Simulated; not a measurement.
# LiOs3: candidate structures, part 4 of 4

Which of 2 starting structures gives the lowest energy for LiOs3? Each is relaxed alike.

DFT PBE, scalar-relativistic, plane waves, PAW. Earlier steps stand in the parts before.

## 7. A loose first relaxation (candidate B)

Input file input.yaml:

```yaml
crystal:
  lattice:
    - [3.7054443024, 0.0, 0.0]
    - [0.0, 3.7054443024, 0.0]
    - [0.0, 0.0, 3.7054443024]
  atoms:
    - { symbol: Li, position: [0.0, 0.0, 0.0] }
    - { symbol: Os, position: [0.0, 0.5, 0.5] }
    - { symbol: Os, position: [0.5, 0.0, 0.5] }
    - { symbol: Os, position: [0.5, 0.5, 0.0] }
basis:
  ecutwfc: 420
kpoints:
  mp_grid: { grid: [6, 6, 6] }
hamiltonian:
  xc: pbe
scf:
  occupations: { method: gaussian, width: 0.1 }
  lower_state_search: "off"
output:
  forces: true
  stress: true
  eigenvalues: true
relax:
  adjacent_minimum: "off"
  f_tol: 0.04
  max_steps: 70
  cell: { stress_tol: 0.4 }
```

Command:

```
$ dft run input.yaml --threads 1 --pin off --max-ram 2560MiB --backend cpu --events-out ev --progress --plain --runs-dir out
```

Log:

```text
Warning: RAYON_NUM_THREADS=1 ignored (pool sized by the plan → 1); use --threads N
Engine: dft, aarch64-unknown-linux-gnu
Pseudopotentials: kind: paw
Pseudopotential: Li, paw, valence charge 3, recommended cutoff 420 eV (normal), Li.paw
Pseudopotential: Os, paw, valence charge 16, recommended cutoff 420 eV (normal), Os.paw
Functional definition: PBE
  parameter kappa = 0.804
  parameter beta = 0.06672455060314922
  exchange = pbe_x(kappa = kappa, mu = beta*pi^2/3)
  correlation = pbe_c(beta = beta)
Crystal: 4 atoms, lattice volume = 50.877 Å³
Basis set: ecut = 420 eV, 1021 PW (Γ), exchange–correlation on 50×50×50 points (8 copies of the dense FFT grid, shifted against one another)
Bands: 31, of which v1, the nominal top of the filled ones, is band 26 counted from 1 (25 counted from 0)
Symmetry: 48 space group operations
Space group: Pm-3m (ITA 221), of the structure as read, at distance tolerance 3.7e-5 Å
k-points: 20 of 216
Non-local potential: Li, projectors of the file, l = 0: 3, l = 1: 2, l = 2: 1
Non-local potential: Os, projectors of the file, l = 0: 3, l = 1: 2, l = 2: 2, l = 3: 1
PAW form: soft (Blöchl's): semilocal exchange-correlation on the pseudo side does not see the compensation charge
PAW one-centre angular grid: Li, 110 points (default); XC on 64 Gauss nodes
PAW one-centre angular grid: Os, 590 points (default); XC on 64 Gauss nodes
Initial density: superposition of atomic densities (neutral atoms: chi_scale 0, normalization atom), corrected by the library's trained network
Initial wavefunctions: pseudopotential atomic-orbital guess
Functional: x = pbe(κ = 0.804, μ = 0.2195149727645171), c = pbe(β = 0.06672455060314922)
SCF iter   1: F=—  HF=-34356.035545 eV  |F-HF|=—  |Δ(HF+E_count)|=         —  Δρ=1.06e-2  dr2=1.66e-2  ethr=1.77e-3  ⟨swp⟩=5.3  Hψ=2151  notcnv=0
preconditioner: auto → Kerker (q_TF=auto, 2.729 Å⁻¹)  [metal: Δε(μ)=0.097 eV  Ē_g=5.864 eV  σ=0.100 eV  W_gap=0.44  n_scr=18 (ndim 8)  ℏωp=26.0 eV  f_vac=0.000  D(μ)=2.59/eV (n_scr^D=26)]
SCF iter   2: F=—  HF=-34356.034392 eV  |F-HF|=—  |Δ(HF+E_count)|=   1.15e-3  Δρ=5.97e-3  dr2=6.02e-3  ethr=3.26e-5  ⟨swp⟩=1.9  Hψ=846  notcnv=0
SCF iter   3: F=—  HF=-34356.033197 eV  |F-HF|=—  |Δ(HF+E_count)|=   1.19e-3  Δρ=5.45e-4  dr2=1.62e-4  ethr=1.18e-5  ⟨swp⟩=1.8  Hψ=649  notcnv=0
SCF iter   4: F=—  HF=-34356.033153 eV  |F-HF|=—  |Δ(HF+E_count)|=   4.36e-5  Δρ=1.49e-4  dr2=1.30e-5  ethr=3.17e-7  ⟨swp⟩=2.0  Hψ=795  notcnv=0
SCF iter   5: F=—  HF=-34356.033140 eV  |F-HF|=—  |Δ(HF+E_count)|=   1.34e-5  Δρ=3.74e-5  dr2=7.20e-7  ethr=2.54e-8  ⟨swp⟩=2.0  Hψ=825  notcnv=0
SCF iter   6: F=-34356.033140 eV  HF=-34356.033140 eV  |F-HF|=8.34e-9  |Δ(HF+E_count)|=   9.84e-8  Δρ=7.05e-6  dr2=2.33e-8  ethr=1.96e-10  ⟨swp⟩=5.2  Hψ=2139  notcnv=0
SCF 1 converged in 6 iterations: F = -34356.033140 eV  dr2 = 2.33e-8
relax step   1: F+E_penalty+E_count = -34356.03313958 eV  Δ(F+E_penalty+E_count) = +0.000e0 eV  max|allowed force component| = 4.327e-29 eV/Å  Δτ_max = 0.0000 Å  P = +22.676 GPa  Ω = 50.877 Å³  (6 SCF iters, dr2 threshold 1.00e-7 eV, accepted)
Crystal: 4 atoms, lattice volume = 58.686 Å³
Basis set: ecut = 420 eV, 1189 PW (Γ), exchange–correlation on 50×50×50 points (8 copies of the dense FFT grid, shifted against one another)
Initial density: handed on by an earlier stage of this run
Initial wavefunctions: those handed on with the density
iter 1 solved again at ethr=3.90e-5 eV; its pass at ethr=3.10e-3 eV (dr2=1.99e-2 eV) is discarded
SCF iter   1: F=—  HF=-34356.083096 eV  |F-HF|=—  |Δ(HF+E_count)|=         —  Δρ=5.96e-3  dr2=2.01e-2  ethr=3.90e-5  ⟨swp⟩=1.3  Hψ=2758  notcnv=0
preconditioner: auto → Kerker (q_TF=auto, 2.665 Å⁻¹)  [metal: Δε(μ)=0.094 eV  Ē_g=4.895 eV  σ=0.100 eV  W_gap=0.42  n_scr=18 (ndim 8)  ℏωp=24.2 eV  f_vac=0.000  D(μ)=3.57/eV (n_scr^D=32)]
SCF iter   2: F=—  HF=-34356.079884 eV  |F-HF|=—  |Δ(HF+E_count)|=   3.21e-3  Δρ=3.52e-3  dr2=7.85e-3  ethr=3.90e-5  ⟨swp⟩=1.1  Hψ=623  notcnv=0
SCF iter   3: F=—  HF=-34356.078213 eV  |F-HF|=—  |Δ(HF+E_count)|=   1.67e-3  Δρ=4.86e-4  dr2=2.22e-4  ethr=1.54e-5  ⟨swp⟩=2.0  Hψ=835  notcnv=0
SCF iter   4: F=—  HF=-34356.078002 eV  |F-HF|=—  |Δ(HF+E_count)|=   2.11e-4  Δρ=1.86e-4  dr2=4.09e-5  ethr=4.35e-7  ⟨swp⟩=2.1  Hψ=928  notcnv=0
SCF iter   5: F=—  HF=-34356.077989 eV  |F-HF|=—  |Δ(HF+E_count)|=   1.30e-5  Δρ=6.32e-5  dr2=2.28e-6  ethr=8.01e-8  ⟨swp⟩=2.0  Hψ=889  notcnv=0
SCF iter   6: F=-34356.077989 eV  HF=-34356.077989 eV  |F-HF|=2.04e-8  |Δ(HF+E_count)|=   2.19e-7  Δρ=1.60e-5  dr2=1.35e-7  ethr=7.84e-10  ⟨swp⟩=5.2  Hψ=2608  notcnv=0
SCF 2 converged in 6 iterations: F = -34356.077989 eV  dr2 = 1.35e-7
relax step   2: F+E_penalty+E_count = -34356.07798876 eV  Δ(F+E_penalty+E_count) = -4.485e-2 eV  max|allowed force component| = 7.494e-30 eV/Å  Δτ_max = 0.0000 Å  P = -15.595 GPa  Ω = 58.686 Å³  energy of the carried Pulay correction = -3.482e-3 eV  (6 SCF iters, dr2 threshold 4.00e-7 eV, accepted)
Crystal: 4 atoms, lattice volume = 55.232 Å³
Basis set: ecut = 420 eV, 1045 PW (Γ), exchange–correlation on 50×50×50 points (8 copies of the dense FFT grid, shifted against one another)
iter 1 solved again at ethr=9.78e-6 eV; its pass at ethr=3.10e-3 eV (dr2=4.99e-3 eV) is discarded
SCF iter   1: F=—  HF=-34356.283132 eV  |F-HF|=—  |Δ(HF+E_count)|=         —  Δρ=2.94e-3  dr2=5.08e-3  ethr=9.78e-6  ⟨swp⟩=1.0  Hψ=2709  notcnv=0
preconditioner: auto → Kerker (q_TF=auto, 2.692 Å⁻¹)  [metal: Δε(μ)=0.069 eV  Ē_g=5.292 eV  σ=0.100 eV  W_gap=0.35  n_scr=18 (ndim 8)  ℏωp=25.0 eV  f_vac=0.000  D(μ)=3.18/eV (n_scr^D=26)]
SCF iter   2: F=—  HF=-34356.282043 eV  |F-HF|=—  |Δ(HF+E_count)|=   1.09e-3  Δρ=1.68e-3  dr2=1.83e-3  ethr=9.78e-6  ⟨swp⟩=1.1  Hψ=623  notcnv=0
SCF iter   3: F=—  HF=-34356.281609 eV  |F-HF|=—  |Δ(HF+E_count)|=   4.35e-4  Δρ=2.37e-4  dr2=5.02e-5  ethr=3.60e-6  ⟨swp⟩=2.0  Hψ=838  notcnv=0
SCF iter   4: F=—  HF=-34356.281530 eV  |F-HF|=—  |Δ(HF+E_count)|=   7.89e-5  Δρ=7.83e-5  dr2=6.20e-6  ethr=9.84e-8  ⟨swp⟩=2.1  Hψ=898  notcnv=0
iter 5 did not close the SCF: its close was put off for the readings that it lacked (scf_convergence_deferred on its scf_iter line)
SCF iter   5: F=-34356.281528 eV  HF=-34356.281528 eV  |F-HF|=1.17e-7  |Δ(HF+E_count)|=   1.71e-6  Δρ=2.76e-5  dr2=3.73e-7  ethr=1.22e-8  ⟨swp⟩=2.0  Hψ=861  notcnv=0
SCF iter   6: F=-34356.281528 eV  HF=-34356.281528 eV  |F-HF|=3.33e-9  |Δ(HF+E_count)|=   4.98e-8  Δρ=5.78e-6  dr2=1.68e-8  ethr=7.31e-10  ⟨swp⟩=2.0  Hψ=2164  notcnv=0
SCF 3 converged in 6 iterations: F = -34356.281528 eV  dr2 = 1.68e-8
relax step   3: F+E_penalty+E_count = -34356.28152808 eV  Δ(F+E_penalty+E_count) = -2.035e-1 eV  max|allowed force component| = 8.651e-29 eV/Å  Δτ_max = 0.0000 Å  P = -2.370 GPa  Ω = 55.232 Å³  energy of the carried Pulay correction = -2.005e-3 eV  (6 SCF iters, dr2 threshold 4.00e-7 eV, accepted)
Crystal: 4 atoms, lattice volume = 54.741 Å³
iter 1 solved again at ethr=1.46e-7 eV; its pass at ethr=3.10e-3 eV (dr2=7.42e-5 eV) is discarded
SCF iter   1: F=—  HF=-34356.285602 eV  |F-HF|=—  |Δ(HF+E_count)|=         —  Δρ=3.96e-4  dr2=8.44e-5  ethr=1.46e-7  ⟨swp⟩=2.0  Hψ=2707  notcnv=0
preconditioner: auto → Kerker (q_TF=auto, 2.696 Å⁻¹)  [metal: Δε(μ)=0.055 eV  Ē_g=5.348 eV  σ=0.100 eV  W_gap=0.29  n_scr=18 (ndim 8)  ℏωp=25.1 eV  f_vac=0.000  D(μ)=3.13/eV (n_scr^D=26)]
SCF iter   2: F=—  HF=-34356.285535 eV  |F-HF|=—  |Δ(HF+E_count)|=   6.61e-5  Δρ=2.28e-4  dr2=3.06e-5  ethr=1.46e-7  ⟨swp⟩=1.5  Hψ=651  notcnv=0
SCF iter   3: F=—  HF=-34356.285529 eV  |F-HF|=—  |Δ(HF+E_count)|=   6.92e-6  Δρ=2.98e-5  dr2=9.64e-7  ethr=6.00e-8  ⟨swp⟩=2.0  Hψ=835  notcnv=0
iter 4 did not close the SCF: its close was put off for the readings that it lacked (scf_convergence_deferred on its scf_iter line)
SCF iter   4: F=-34356.285528 eV  HF=-34356.285528 eV  |F-HF|=4.76e-8  |Δ(HF+E_count)|=   3.52e-7  Δρ=9.72e-6  dr2=9.17e-8  ethr=1.89e-9  ⟨swp⟩=2.1  Hψ=852  notcnv=0
iter 5 did not close the SCF: its close was put off for the readings that it lacked (scf_convergence_deferred on its scf_iter line)
SCF iter   5: F=-34356.285528 eV  HF=-34356.285528 eV  |F-HF|=4.87e-10  |Δ(HF+E_count)|=   2.45e-8  Δρ=2.82e-6  dr2=3.64e-9  ethr=1.80e-10  ⟨swp⟩=2.0  Hψ=879  notcnv=0
SCF iter   6: F=-34356.285528 eV  HF=-34356.285528 eV  |F-HF|=1.46e-11  |Δ(HF+E_count)|=  5.82e-11  Δρ=6.18e-7  dr2=1.82e-10  ethr=7.13e-12  ⟨swp⟩=1.0  Hψ=1600  notcnv=0
SCF 4 converged in 6 iterations: F = -34356.285528 eV  dr2 = 1.82e-10
relax step   4: F+E_penalty+E_count = -34356.28552820 eV  Δ(F+E_penalty+E_count) = -4.000e-3 eV  max|allowed force component| = 8.242e-30 eV/Å  Δτ_max = 0.0000 Å  P = -0.080 GPa  Ω = 54.741 Å³  energy of the carried Pulay correction = -1.787e-3 eV  (6 SCF iters, dr2 threshold 4.00e-7 eV, accepted)
Basis set: ecut = 420 eV, 1045 PW (Γ), exchange–correlation on 54×54×54 points (8 copies of the dense FFT grid, shifted against one another)
Initial wavefunctions: pseudopotential atomic-orbital guess (no wavefunctions were taken with the density)
iter 1 solved again at ethr=5.16e-8 eV; its pass at ethr=3.10e-3 eV (dr2=2.63e-5 eV) is discarded
SCF iter   1: F=—  HF=-34356.286335 eV  |F-HF|=—  |Δ(HF+E_count)|=         —  Δρ=5.76e-4  dr2=5.99e-6  ethr=5.16e-8  ⟨swp⟩=3.0  Hψ=3691  notcnv=0
preconditioner: auto → Kerker (q_TF=auto, 2.696 Å⁻¹)  [metal: Δε(μ)=0.050 eV  Ē_g=5.348 eV  σ=0.100 eV  W_gap=0.26  n_scr=18 (ndim 8)  ℏωp=25.1 eV  f_vac=0.000  D(μ)=3.14/eV (n_scr^D=26)]
SCF iter   2: F=—  HF=-34356.286706 eV  |F-HF|=—  |Δ(HF+E_count)|=   3.71e-4  Δρ=2.94e-4  dr2=1.57e-6  ethr=1.17e-8  ⟨swp⟩=1.0  Hψ=620  notcnv=0
SCF iter   3: F=—  HF=-34356.286821 eV  |F-HF|=—  |Δ(HF+E_count)|=   1.15e-4  Δρ=3.00e-6  dr2=1.94e-9  ethr=5.02e-12  ⟨swp⟩=4.2  Hψ=2655  notcnv=0
iter 4 did not close the SCF: its close was put off for the readings that it lacked (scf_convergence_deferred on its scf_iter line)
SCF iter   4: F=-34356.286821 eV  HF=-34356.286821 eV  |F-HF|=1.75e-10  |Δ(HF+E_count)|=   1.30e-9  Δρ=7.40e-7  dr2=3.50e-10  ethr=3.80e-12  ⟨swp⟩=2.1  Hψ=762  notcnv=0
iter 5 did not close the SCF: its close was put off for the readings that it lacked (scf_convergence_deferred on its scf_iter line)
SCF iter   5: F=-34356.286821 eV  HF=-34356.286821 eV  |F-HF|=7.28e-12  |Δ(HF+E_count)|=  8.73e-11  Δρ=1.84e-7  dr2=3.67e-11  ethr=1.00e-12  ⟨swp⟩=2.0  Hψ=737  notcnv=0
SCF iter   6: F=-34356.286821 eV  HF=-34356.286821 eV  |F-HF|=7.28e-12  |Δ(HF+E_count)|=    0.00e0  Δρ=6.67e-8  dr2=2.85e-12  ethr=1.00e-12  ⟨swp⟩=2.0  Hψ=1476  notcnv=0
SCF 5 converged in 6 iterations: F = -34356.286821 eV  dr2 = 2.85e-12
relax step   5: F+E_penalty+E_count = -34356.28682058 eV  Δ(F+E_penalty+E_count) = -1.292e-3 eV  max|allowed force component| = 3.881e-30 eV/Å  Δτ_max = 0.0000 Å  P = -0.114 GPa  Ω = 54.741 Å³  stress off target by 1.14e-1 GPa  SCF on the basis re-selected at this cell (its energy is not comparable with the rows above)  (6 SCF iters)
basis re-selected at this cell: Δ(F+E_penalty+E_count) = -1.292e-3 eV, ΔP = -0.034 GPa vs the last step (what re-selecting the basis moved, of the pressure what is left beyond the Pulay correction that the steps carried, after the strain that the cell walked since its last selection, with what the two solves' SCF thresholds leave and, on support functions, any second-order correction that the steps lacked; it is no measure of the basis error at this ecutwfc). The dense FFT grid was sized anew with the basis: this SCF ran on 27×27×27 points, the steps before it on 25×25×25, so part of this shift can come from that change (see relax.cell in the input reference). This SCF's stress stands 1.14e-1 GPa from its target on what of the cell is left free (relax.cell.stress_tol is 4.00e-1 GPa) and its largest allowed force component is 3.88e-30 eV/Å (relax.f_tol is 4.00e-2 eV/Å): within both
SCF converged after 6 iterations
Free energy (F): -34356.286821 eV
Harris-Foulkes:  -34356.286821 eV  (|F-HF|=7.28e-12)
Internal energy: -34356.271137 eV  (E = F + TS)
E sigma→0 (E₀):  -34356.278979 eV
Entropy (-TS):   -0.015684 eV (-3.921 meV/atom)
Fermi energy:    20.107292 eV
--- Per-component energies (eV) ---
  E_band       = -483.938411
  E_kinetic    = 1708.304784
  E_local      = -3282.574417  (includes V_loc(G=0)·N_el)
  E_nonlocal   = -37.615689
  E_hartree    = 1316.554538
  E_xc         = -809.433556
  E_vxc        = -864.029697  (∫ρ·V_xc dr)
  E_paw        = -27056.435366  (= ΣΔE_a)
  E_vpaw       = -641.132237  (= ΣTr[D̂ρ^β])
  E_aug_tail   = -0.000250  (compensation charges beyond the density's cutoff)
  E_ewald      = -6195.071181
  E_smearing   = -0.015684  (= −TS)
  E_closure    = 0.000000  (closes the sum)
  Σ components = -34356.286821   (vs F -34356.286821, Δ=0.00e0)
--- Forces (eV/Å), atoms counted from 1 ---
  atom   1  Li    -0.00000000     0.00000000    -0.00000000
  atom   2  Os     0.00000000     0.00000000     0.00000000
  atom   3  Os    -0.00000000     0.00000000     0.00000000
  atom   4  Os     0.00000000    -0.00000000    -0.00000000
  max |Σ_I F_I| component: 1.57e-30 eV/Å
--- Stress (GPa, compression-positive) ---
       -0.113926      -0.000000      -0.000000
       -0.000000      -0.113926       0.000000
       -0.000000       0.000000      -0.113926
  P = ⅓ Tr σ = -0.1139 GPa (-1.139 kbar)
--- Band table (eV; the first three rows and the last of 20) ---
  k-point 0: bands = ["-66.0683", "-65.9576", "-65.9576", "-25.8589", "-25.8589", "-25.8589", "-25.3415", "-25.3415", "-25.3415", "-25.0880", "-25.0880", "-25.0880", "-24.3224", "10.6280", "13.3633", "14.6615", "14.6615", "14.6615", "14.9292", "14.9292", "19.6336", "19.6336", "19.6336", "21.5168", "21.5168", "22.4980", "22.4980", "22.4980", "23.0410", "23.7326", "23.7326"]
  k-point 1: bands = ["-66.0618", "-65.9641", "-65.9575", "-25.8308", "-25.8308", "-25.8135", "-25.3510", "-25.3510", "-25.3446", "-25.1476", "-25.1088", "-25.1088", "-24.3177", "11.0123", "13.6307", "14.7684", "14.9187", "14.9187", "14.9250", "15.3063", "19.2233", "19.2233", "19.3963", "20.8960", "21.5200", "21.5226", "21.5402", "21.5402", "22.5204", "23.7341", "24.8459"]
  k-point 2: bands = ["-66.0449", "-65.9810", "-65.9575", "-25.7640", "-25.7640", "-25.6855", "-25.3818", "-25.3818", "-25.3508", "-25.3029", "-25.1492", "-25.1492", "-24.3094", "11.9808", "14.2308", "14.9910", "15.0121", "15.6257", "15.6257", "16.3101", "18.3501", "18.3501", "18.9050", "19.4333", "19.6654", "20.3175", "20.3175", "20.9775", "21.7419", "23.7372", "26.7853"]
  k-point 19: bands = ["-65.9941", "-65.9941", "-65.9941", "-26.1606", "-25.7451", "-25.7451", "-25.7451", "-25.1549", "-25.1549", "-25.0787", "-25.0787", "-25.0787", "-24.3208", "13.8289", "13.8289", "13.8289", "14.4029", "17.3364", "17.3364", "17.3364", "19.2975", "19.2975", "19.2975", "20.0622", "20.0622", "20.0622", "20.2736", "20.5903", "20.5903", "23.0464", "23.0464"]
--- Relaxed structure (4 steps of the walk, 4 accepted, 1 SCFs on fresh bases) ---
  F+E_penalty+E_count = -34356.28682058 eV   max|allowed force component| = 3.881e-30 eV/Å   (the final SCF, on the basis selected at the relaxed cell)
  cell:  # Å, volume = 54.7411 Å³
    - [3.7969760109283754, 1.6691392851356043e-33, 3.2098832406453932e-34]
    - [1.6691392851356043e-33, 3.7969760109283754, -3.851859888774472e-34]
    - [3.2098832406453932e-34, -3.851859888774472e-34, 3.7969760109283746]
  atoms:
    - { symbol: Li, position: [-6.496960240206272e-36, -4.872720180125421e-36, -5.4141335334903e-37] }
    - { symbol: Os, position: [-1.5159573893694263e-35, 0.5, 0.5] }
    - { symbol: Os, position: [0.5, 5.955546886816076e-36, 0.5] }
    - { symbol: Os, position: [0.5, 0.5, 1.6242400600433946e-36] }
```

Wall time 9.7 s (1 thread of Arm Neoverse V1, shared host); peak memory 0.32 GiB.

Step by step:

| step | E - E(step 1) (eV/cell) | largest force component (eV/Å) | pressure (GPa) | volume (Å³) |
| --- | --- | --- | --- | --- |
| 1 | 0.0000 | 0.0000 | 22.68 | 50.88 |
| 2 | -0.0448 | 0.0000 | -15.60 | 58.69 |
| 3 | -0.2484 | 0.0000 | -2.37 | 55.23 |
| 4 | -0.2524 | 0.0000 | -0.08 | 54.74 |
| 5 | -0.2537 | 0.0000 | -0.11 | 54.74 |

Step 1 is the start. Step 5 repeats the geometry before it on a plane-wave basis chosen anew for that cell, so its energy need not be comparable with the rows above.

|  | before | after | change |
| --- | --- | --- | --- |
| a (Å) | 3.705 | 3.797 | +2.5 % |
| b (Å) | 3.705 | 3.797 | +2.5 % |
| c (Å) | 3.705 | 3.797 | +2.5 % |
| volume (Å³/atom) | 12.72 | 13.69 | +7.6 % |
| shortest distance (Å) | 2.620 | 2.685 | +2.5 % |
| space group (0.01 Å) | Pm-3m | Pm-3m | same |

The run keeps the 48 symmetry operations of the start, so it could not have lowered the symmetry.

## 8. Full relaxation (candidate B)

Input file input.yaml:

```yaml
crystal:
  lattice:
    - [3.7969760109, 0.0, 0.0]
    - [0.0, 3.7969760109, 0.0]
    - [0.0, 0.0, 3.7969760109]
  atoms:
    - { symbol: Li, position: [0.0, 0.0, 0.0] }
    - { symbol: Os, position: [0.0, 0.5, 0.5] }
    - { symbol: Os, position: [0.5, 0.0, 0.5] }
    - { symbol: Os, position: [0.5, 0.5, 0.0] }
basis:
  ecutwfc: 420
kpoints:
  mp_grid: { grid: [12, 12, 12] }
hamiltonian:
  xc: pbe
scf:
  occupations: { method: gaussian, width: 0.1 }
output:
  forces: true
  stress: true
  eigenvalues: true
relax:
  adjacent_minimum: "off"
  f_tol: 0.01
  max_steps: 80
  cell: { stress_tol: 0.05 }
```

Command:

```
$ dft run input.yaml --threads 1 --pin off --max-ram 2560MiB --backend cpu --events-out ev --progress --plain --runs-dir out
```

Log, cut to the lines that bear on the results:

```text
Warning: RAYON_NUM_THREADS=1 ignored (pool sized by the plan → 1); use --threads N
[...]
[... 4 set-up lines as earlier in the session ...]
[...]
Crystal: 4 atoms, lattice volume = 54.741 Å³
[...]
  cell:  # Å, volume = 54.7735 Å³
    - [3.7977256096180882, 1.6049416203226965e-35, 0.0]
    - [4.814824860968089e-35, 3.7977256096180882, 0.0]
    - [0.0, 0.0, 3.7977256096180882]
  atoms:
    - { symbol: Li, position: [-2.777534174477127e-46, 1.681897856517292e-48, -1.321491172977872e-47] }
    - { symbol: Os, position: [5.28606040538484e-47, 0.5, 0.5] }
    - { symbol: Os, position: [0.5, -2.1383788158681373e-47, 0.5] }
    - { symbol: Os, position: [0.5, 0.5, -1.321491172977872e-47] }
```

Wall time 29 s (1 thread of Arm Neoverse V1, shared host); peak memory 0.39 GiB.

The steps of the relaxation:

```csv
step,E - E(step 1) (eV/cell),largest force component (eV/Å),pressure (GPa),volume (Å³)
1,0.0000,0.0000,0.16,54.74
2,0.0001,0.0000,-0.24,54.82
3,0.0000,0.0000,0.00,54.77
4,0.0000,0.0000,0.00,54.77
```

Step 1 is the start. Step 4 repeats the geometry before it on a plane-wave basis chosen anew for that cell, so its energy need not be comparable with the rows above. Step 2 was tried and not accepted.

|  | before | after | change |
| --- | --- | --- | --- |
| a (Å) | 3.797 | 3.798 | 0.0 % |
| b (Å) | 3.797 | 3.798 | 0.0 % |
| c (Å) | 3.797 | 3.798 | 0.0 % |
| volume (Å³/atom) | 13.69 | 13.69 | +0.1 % |
| shortest distance (Å) | 2.685 | 2.685 | 0.0 % |
| space group (0.01 Å) | Pm-3m | Pm-3m | same |

The run keeps the 48 symmetry operations of the start, so it could not have lowered the symmetry.

## 9. Ranking

What follows sums up all 4 parts.

Formation energies count from the elements, computed with the same settings in runs not shown here.

| candidate | start | space group at the end | atoms | volume (Å³/atom) | energy above the lowest (meV/atom) | gap on the mesh (eV) | formation energy (eV/atom) |
| --- | --- | --- | --- | --- | --- | --- | --- |
| A | Ni3Sn (D0_19) type (P6_3/mmc, No. 194) | P6_3/mmc | 8 | 13.49 | 0.0 | 0.00 | +0.337 |
| B | Cu3Au (L1_2) type (Pm-3m, No. 221) | Pm-3m | 4 | 13.69 | 178.5 | 0.00 | +0.515 |

A (P6_3/mmc) is lowest, 178 meV/atom under B. Other structures, not tried here, may lie lower. The lowest formation energy here, +0.34 eV/atom, is positive, so the elements lie lower than the structures tried; another structure of the compound can lie lower. The runs treat Os without spin-orbit coupling.
